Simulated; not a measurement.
Task: a ladder of methods at one geometry of RbSe (charge +1), with the program through its Python package. Give the script and its output. Settings (for the species named): LDA, def2-SVP basis, multiplicity 3. The script varies functional: lda, pbe0, blyp, pbe, b3lyp.

```xyz
2

Rb    0.0000    0.0000    0.0000
Se    0.0000    0.0000    3.2750
```

`methods_rbse.py`
```python
from pathlib import Path
import logging
import sys

import dft
import numpy as np

logging.basicConfig(stream=sys.stdout, format="[%(levelname)s] %(message)s")
logger = logging.getLogger("dft_job")
logger.setLevel(logging.INFO)

BASIS = "def2-SVP"
NET_CHARGE = 1

geometry_ang = [
    ("Rb", [0.0, 0.0, 0.0]),
    ("Se", [0.0, 0.0, 3.275]),
]
geometry = dft.Crystal.molecule()
for symbol, xyz in geometry_ang:
    geometry = geometry.atom(symbol, xyz)

base = (
    geometry.calculation()
    .basis(gaussian=BASIS)
    .charge(NET_CHARGE)
    .spin("collinear", total=2)
)

logger.info("functional    E (Ha)        dipole (D)   HOMO (eV)  LUMO (eV)")
for name in ["lda", "pbe0", "blyp", "pbe", "b3lyp"]:
    rep = base.functional(name).forces().orbitals().run(runs_dir="runs").report
    lines = Path(rep["orbitals_path"]).read_text().splitlines()
    field_of = lambda key: [line.split("=")[1].strip() for line in lines if line.startswith(key)]
    orbitals = [(27.211386 * float(e), s, float(n)) for e, s, n in zip(field_of("Ene="), field_of("Spin="), field_of("Occup="))]
    homo = max(e for e, _, n in orbitals if n > 0.5)
    lumo = min(e for e, _, n in orbitals if n < 0.5)
    dipole = 4.803205 * np.linalg.norm(rep["charge_distribution"]["dipole_moment_e_ang"])
    logger.info(f"{name:10s} {rep['free_energy_ev'] / 27.211386246:14.6f} {dipole:9.3f} {homo:11.3f} {lumo:10.3f}")
```

Output of `python methods_rbse.py`:
```text
[INFO] functional    E (Ha)        dipole (D)   HOMO (eV)  LUMO (eV)
[INFO] lda          -2421.591600     5.800     -10.401    -10.228
[INFO] pbe0         -2424.848211     6.001     -11.414     -8.592
[INFO] blyp         -2425.137847     5.815     -10.123     -9.821
[INFO] pbe          -2424.766018     5.855     -10.256     -9.755
[INFO] b3lyp        -2425.179113     5.945     -11.200     -9.064
```

Reading the output:
- Total energies depend on the basis set; only differences at equal settings carry meaning.
- The geometry is a force-field or estimated start, not a minimum of this method, and the basis set is short of its limit. A lower total doesn't mark the better method: functionals have no common bound, and MP2 and coupled cluster aren't variational.
- def2 sets replace the cores of elements past krypton by effective core potentials.
- The species is open-shell (spin multiplicity 3).
- An ion's dipole depends on the origin; the program takes it about the centre of nuclear charge.
- b3lyp holds the VWN-RPA fit, as in Gaussian; the form of ORCA and Turbomole is b3lyp5.
- Levels such as HOMO and LUMO are orbital energies: with these approximate functionals they aren't the ionisation energy and electron affinity, and their gap isn't the fundamental gap.
- The spin state was assumed, and another may lie lower.
- Hardware and time: 26 s on 1 thread of Arm Neoverse V1 (shared host), peak memory 0.24 GiB.

(Lines on the test bed's own set-up are left out of the output.)
